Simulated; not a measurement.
# SnW: one candidate structure, part 2 of 2

Aim: relax SnW from this start, CoSn type (P6/mmm, No. 191), and see where it ends.

DFT PBE, scalar-relativistic, plane waves, PAW. The steps go on from the part before.

### 4 Relaxing cell and atoms

input.yaml

```yaml
crystal:
  lattice:
    - [5.8662797674, 0.0, 0.0]
    - [-2.9331398837, 5.0803473043, 0.0]
    - [0.0, 0.0, 4.4267068261]
  atoms:
    - { symbol: Sn, position: [0.5, 0.0, 0.0] }
    - { symbol: Sn, position: [0.5, 0.5, 0.0] }
    - { symbol: Sn, position: [0.0, 0.5, 0.0] }
    - { symbol: W, position: [0.0, 0.0, 0.0] }
    - { symbol: W, position: [0.3333333333, 0.6666666667, 0.5] }
    - { symbol: W, position: [0.6666666667, 0.3333333333, 0.5] }
basis:
  ecutwfc: 420
kpoints:
  mp_grid: { grid: [6, 6, 8] }
hamiltonian:
  xc: pbe
scf:
  occupations: { method: gaussian, width: 0.1 }
output:
  forces: true
  stress: true
  eigenvalues: true
relax:
  adjacent_minimum: "off"
  f_tol: 0.01
  max_steps: 80
  cell: { stress_tol: 0.05 }
```

Started as:

```bash
dft run input.yaml --threads 1 --pin off --max-ram 2560MiB --backend cpu --events-out ev --progress --plain --runs-dir out
```

What it wrote (excerpt; [...] marks lines left out):

```text
Warning: RAYON_NUM_THREADS=1 ignored (pool sized by the plan → 1); use --threads N
[...]
Pseudopotentials: kind: paw
Pseudopotential: Sn, paw, valence charge 14, recommended cutoff 420 eV (normal), Sn.paw
Pseudopotential: W, paw, valence charge 14, recommended cutoff 420 eV (normal), W.paw
Functional definition: PBE
[...]
Crystal: 6 atoms, lattice volume = 131.928 Å³
Basis set: ecut = 420 eV, 2571 PW (Γ), exchange–correlation on 80×80×60 points (8 copies of the dense FFT grid, shifted against one another)
Bands: 51, of which v1, the nominal top of the filled ones, is band 42 counted from 1 (41 counted from 0)
Symmetry: 24 space group operations
Space group: P6/mmm (ITA 191), of the structure as read, at distance tolerance 5.1e-5 Å
k-points: 35 of 288
[...]
SCF iter   1: F=—  HF=-49217.194739 eV  |F-HF|=—  |Δ(HF+E_count)|=         —  Δρ=1.33e-2  dr2=3.06e-1  ethr=1.77e-3  ⟨swp⟩=6.7  Hψ=6638  notcnv=0
[...]
--- Stress (GPa, compression-positive) ---
       -0.041050      -0.000000       0.000000
       -0.000000      -0.041050       0.000000
        0.000000       0.000000      -0.046102
  P = ⅓ Tr σ = -0.0427 GPa (-0.427 kbar)
--- Band table (eV; the first three rows and the last of 35) ---
[...]
--- Relaxed structure (3 steps of the walk, 3 accepted, 1 SCFs on fresh bases) ---
  F+E_penalty+E_count = -49217.14867444 eV   max|allowed force component| = 6.939e-18 eV/Å   (the final SCF, on the basis selected at the relaxed cell)
  cell:  # Å, volume = 131.7819 Å³
    - [5.850876743208814, 0.0, 0.0]
    - [-2.925438371604407, 5.067007894030395, 0.0]
    - [0.0, 0.0, 4.445116698533894]
  atoms:
    - { symbol: Sn, position: [0.5, -1.888889255677614e-35, 0.0] }
    - { symbol: Sn, position: [0.5, 0.5, 0.0] }
    - { symbol: Sn, position: [0.0, 0.5, 0.0] }
    - { symbol: W, position: [-2.458150159269333e-35, -1.2570656718969484e-35, 0.0] }
    - { symbol: W, position: [0.33333333333333337, 0.6666666666666669, 0.5] }
    - { symbol: W, position: [0.6666666666666667, 0.33333333333333337, 0.5] }
```

Wall time 27 s (1 thread of Intel Xeon 6975P-C (Granite Rapids), shared host); peak memory 0.53 GiB.

Relaxation path:

```csv
step,E - E(step 1) (eV/cell),largest force component (eV/Å),pressure (GPa),volume (Å³)
1,0.0000,0.0000,-0.08,131.93
2,-0.0012,0.0000,0.13,131.56
3,-0.0016,0.0000,-0.04,131.78
4,-0.0016,0.0000,-0.04,131.78
```

Step 1 is the start. Step 4 repeats the geometry before it on a plane-wave basis chosen anew for that cell, so its energy need not be comparable with the rows above.

|  | before | after | change |
| --- | --- | --- | --- |
| a (Å) | 5.866 | 5.851 | -0.3 % |
| b (Å) | 5.866 | 5.851 | -0.3 % |
| c (Å) | 4.427 | 4.445 | +0.4 % |
| volume (Å³/atom) | 21.99 | 21.96 | -0.1 % |
| shortest distance (Å) | 2.787 | 2.792 | +0.2 % |
| space group (0.01 Å) | P6/mmm | P6/mmm | same |

Forces and stress were held to the start's 24 operations: a distortion of lower symmetry was not tested.

### 5 Results

What follows sums up all 2 parts. Changes of volume or cell count from the first structure of part 1.

Formation energies count from the elements, computed with the same settings in runs not shown here.

```
                          quantity                                                                       value
                              cell  a = 5.851 Å, b = 5.851 Å, c = 4.445 Å, α = 90.00°, β = 90.00°, γ = 120.00°
                       space group                                                            P6/mmm (No. 191)
                            volume                                                               21.96 Å³/atom
                   gap on the mesh                                                                none (metal)
formation energy from the elements                                                              +1.664 eV/atom
```

In words: The space group stayed P6/mmm, and from the first guess the volume went from 19.91 to 21.96 Å³/atom. The formation energy of +1.66 eV/atom is positive, so the elements lie lower than this structure; another structure of the compound can lie lower. Spin-orbit coupling is left out for W.
